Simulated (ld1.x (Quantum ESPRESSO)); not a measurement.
# An RRKJ potential for europium, from input to tests

Task: generate the file, and judge it by its errors in other configurations, its logarithmic derivatives, its ghosts and its cutoff.

Program: ld1.x (Quantum ESPRESSO) 7.5. Reference atom: PBE, scalar-relativistic, spherical and spin-unpolarised. All values are calculated.

### Step 1. Settings

The settings as typed:

```json
{
 "element": "europium (Eu, Z = 63)",
 "type": "norm-conserving RRKJ (Kleinman–Bylander form)",
 "frozen core": "[Xe]",
 "valence charge": "9",
 "reference configuration": "4f7 5d0 6s2 6p0",
 "partial waves": "6p (bound, empty): rc 4.20 bohr; 5d (bound, empty): rc 3.00 bohr; 4f (bound): rc 0.85 bohr; 6s (bound): rc 3.70 bohr",
 "local potential": "the s channel",
 "core correction": "not asked for"
}
```

An earlier all-electron run gives the scale for the radii.

All-electron outer shells of the reference configuration (PBE, scalar-relativistic, ld1.x):

| shell | level (eV) | outermost node (bohr) | outermost maximum (bohr) |
| --- | --- | --- | --- |
| 5s | -44.66 | 0.67 | 1.23 |
| 5p | -23.77 | 0.72 | 1.41 |
| 6s | -3.62 | 1.67 | 3.60 |
| 4f | -2.72 | – | 0.60 |
| 5d | -1.56 | 0.82 | 2.16 |
| 6p | -1.20 | 2.02 | 4.93 |

### Step 2. Generating the potential

Input file Eu.in:

```
 &input
   title='Eu', zed=63., rel=1, dft='PBE', iswitch=3,
   config='[Xe] 4f7 5d0 6s2 6p0',
   nld=4, rlderiv=4.55, eminld=-2.0, emaxld=5.0, deld=0.02
 /
 &inputp
   pseudotype=2, tm=.false., lloc=0,
   nlcc=.false.,
   file_pseudopw='Eu.UPF', file_wfcaegen='ae.wfc', file_wfcncgen='nc.wfc', file_beta='beta', file_chi='chi'
 /
4
6P  2  1   0.00   0.00  4.20  4.20  0.0
5D  3  2   0.00   0.00  3.00  3.00  0.0
4F  4  3   7.00   0.00  0.85  0.85  0.0
6S  1  0   2.00   0.00  3.70  3.70  0.0
 &test
   configts(1)='4f7 5d0 6s2 6p0'
 /
```

Started as:

```bash
$ ld1.x < Eu.in > Eu.out
```

The output, Eu.out (without the banner and most projector matrices):

```text
     Program LD1 v.7.5
     --------------------------- All-electron run ----------------------------

     Eu
     scalar relativistic calculation

     atomic number is 63.00
     dft =PBE   lsd =0 sic =0 latt =0  beta=0.20 tr2=1.0E-14
     Exchange-correlation= PBE
                           (   1   4   3   4   0   0   0)
     mesh =1261 r(mesh) = 100.16965 a.u. xmin = -7.00 dx = 0.01250
     1 Ry =  13.60569312 eV, c = 137.03599908

     n l     nl                  e(Ry)          e(Ha)          e(eV)
     1 0     1S 1( 2.00)     -3555.2366     -1777.6183    -48371.4578
     2 0     2S 1( 2.00)      -583.8115      -291.9057     -7943.1601
     2 1     2P 1( 6.00)      -520.1192      -260.0596     -7076.5819
     3 0     3S 1( 2.00)      -128.4701       -64.2351     -1747.9252
     3 1     3P 1( 6.00)      -108.6520       -54.3260     -1478.2859
     4 0     4S 1( 2.00)       -25.5039       -12.7520      -346.9986
     4 1     4P 1( 6.00)       -18.9862        -9.4931      -258.3200
     3 2     3D 1(10.00)       -82.1721       -41.0860     -1118.0082
     5 0     5S 1( 2.00)        -3.2828        -1.6414       -44.6643
     5 1     5P 1( 6.00)        -1.7473        -0.8736       -23.7732
     4 2     4D 1(10.00)        -9.9095        -4.9548      -134.8257
     4 3     4F 1( 7.00)        -0.1997        -0.0998        -2.7164
     5 2     5D 1( 0.00)        -0.1144        -0.0572        -1.5568
     6 0     6S 1( 2.00)        -0.2663        -0.1331        -3.6227
     6 1     6P 1( 0.00)        -0.0879        -0.0440        -1.1962

     final scf error:  7.6E-16 reached in  30 iterations

     Etot =  -21688.134433 Ry,  -10844.067217 Ha, -295082.101508 eV

     Ekin =   23237.148930 Ry,   11618.574465 Ha,  316157.517392 eV
     Encl =  -52865.583343 Ry,  -26432.791672 Ha, -719272.903739 eV
     Eh   =    8424.299131 Ry,    4212.149565 Ha,  114618.428746 eV
     Exc  =    -483.999150 Ry,    -241.999575 Ha,   -6585.143907 eV

     normalization and overlap integrals

     s(1S/1S) =  1.000000  <r> =   0.0223  <r2> =    0.0007  r(max) =   0.0142
     s(2S/2S) =  1.000000  <r> =   0.0951  <r2> =    0.0107  r(max) =   0.0806
     s(2P/2P) =  1.000000  <r> =   0.0839  <r2> =    0.0086  r(max) =   0.0652
     s(3S/3S) =  1.000000  <r> =   0.2495  <r2> =    0.0711  r(max) =   0.2275
     s(3P/3P) =  1.000000  <r> =   0.2480  <r2> =    0.0713  r(max) =   0.2247
     s(4S/4S) =  1.000000  <r> =   0.5660  <r2> =    0.3615  r(max) =   0.5256
     s(4P/4P) =  1.000000  <r> =   0.5994  <r2> =    0.4086  r(max) =   0.5526
     s(3D/3D) =  1.000000  <r> =   0.2259  <r2> =    0.0600  r(max) =   0.1839
     s(5S/5S) =  1.000000  <r> =   1.3808  <r2> =    2.1470  r(max) =   1.2298
     s(5P/5P) =  1.000000  <r> =   1.6302  <r2> =    3.0277  r(max) =   1.4111
     s(4D/4D) =  1.000000  <r> =   0.6541  <r2> =    0.4967  r(max) =   0.5737
     s(4F/4F) =  1.000000  <r> =   0.9778  <r2> =    1.3493  r(max) =   0.5956
     s(5D/5D) =  1.000000  <r> =   3.3753  <r2> =   14.4915  r(max) =   2.1584
     s(6S/6S) =  1.000000  <r> =   4.2666  <r2> =   20.7166  r(max) =   3.6034
     s(6P/6P) =  1.000000  <r> =   6.0331  <r2> =   41.9713  r(max) =   4.9252

     ------------------------ End of All-electron run ------------------------

     --------------------- Generating NC pseudopotential ---------------------

      Generating local pot.: lloc=0, matching radius rcloc =   3.7000

      Wfc   6P  rcut= 4.187  Estimated cut-off energy=        9.76 Ry
      This function has    0 nodes for 0 < r <    4.187

      Wfc   5D  rcut= 3.025  Estimated cut-off energy=       25.34 Ry
      This function has    0 nodes for 0 < r <    3.025

      Wfc   4F  rcut= 0.845  Estimated cut-off energy=      411.17 Ry
      This function has    0 nodes for 0 < r <    0.845

     ------------------- End of pseudopotential generation -------------------

     [... the all-electron block is printed once more ...]


     Computing logarithmic derivative in   4.54094
     Message from routine compute phi:
     negative determinant

      ld=  -0.160939 f2ae  0.083377 faenor  0.561486
     Computing logarithmic derivative in   4.54094
     Computing the partial wave expansion
       no projector for channel:   0
     R is outside the sphere for l=    1 j= 0.00
     R is outside the sphere for l=    2 j= 0.00
     R is outside the sphere for l=    3 j= 0.00

     ---------------------- Testing the pseudopotential ----------------------

     Eu
     scalar relativistic calculation

     atomic number is 63.00   valence charge is  9.00
     dft =PBE   lsd =0 sic =0 latt =0  beta=0.20 tr2=1.0E-14
     mesh =1261 r(mesh) = 100.16965 xmin = -7.00 dx = 0.01250

     n l     nl             e AE (Ry)        e PS (Ry)    De AE-PS (Ry)
     4 3     4F   1( 7.00)       -0.19965       -0.19965        0.00000
     3 2     5D   1( 0.00)       -0.11443       -0.11443        0.00000
     1 0     6S   1( 2.00)       -0.26626       -0.26626        0.00000
     2 1     6P   1( 0.00)       -0.08792       -0.08792        0.00000

     eps = 4.6E-15  iter = 15

     Etot =  -21688.134433 Ry,  -10844.067217 Ha, -295082.101508 eV
     Etotps =   -54.417185 Ry,     -27.208593 Ha,    -740.383522 eV

     Ekin =     213.104527 Ry,     106.552264 Ha,    2899.434802 eV
     Encl =     -90.038718 Ry,     -45.019359 Ha,   -1225.039172 eV
     Ehrt =      55.660357 Ry,      27.830178 Ha,     757.297733 eV
     Ecxc =     -10.919561 Ry,      -5.459780 Ha,    -148.568196 eV
     Epseu=    -222.223790 Ry,    -111.111895 Ha,   -3023.508690 eV

     ---------------------- End of pseudopotential test ----------------------
```

Run time: 5.3 s. Hardware: 1 thread of Neoverse-V2, shared host. (Generation and the later configuration tests together.)

Partial waves on a coarse radial grid (AE all-electron, PS pseudo):

```tsv
r (bohr)	4f AE	4f PS
0.210	0.3775	0.1515
0.420	0.9155	0.9126
0.630	1.0225	1.0852
0.840	0.9196	0.9196
1.050	0.7730	0.7730
1.260	0.6368	0.6368
1.470	0.5220	0.5220
1.680	0.4282	0.4282
1.890	0.3526	0.3526
2.100	0.2919	0.2919
2.310	0.2432	0.2432
2.520	0.2041	0.2041
2.730	0.1724	0.1724
2.940	0.1467	0.1467
3.150	0.1257	0.1257
3.360	0.1084	0.1084
3.570	0.0941	0.0941
3.780	0.0820	0.0820
3.990	0.0718	0.0718
4.200	0.0630	0.0630
4.410	0.0555	0.0555
4.620	0.0489	0.0489
4.830	0.0432	0.0432
5.040	0.0382	0.0382
5.250	0.0339	0.0339
5.460	0.0300	0.0300
```

[end of part 1 of 2]
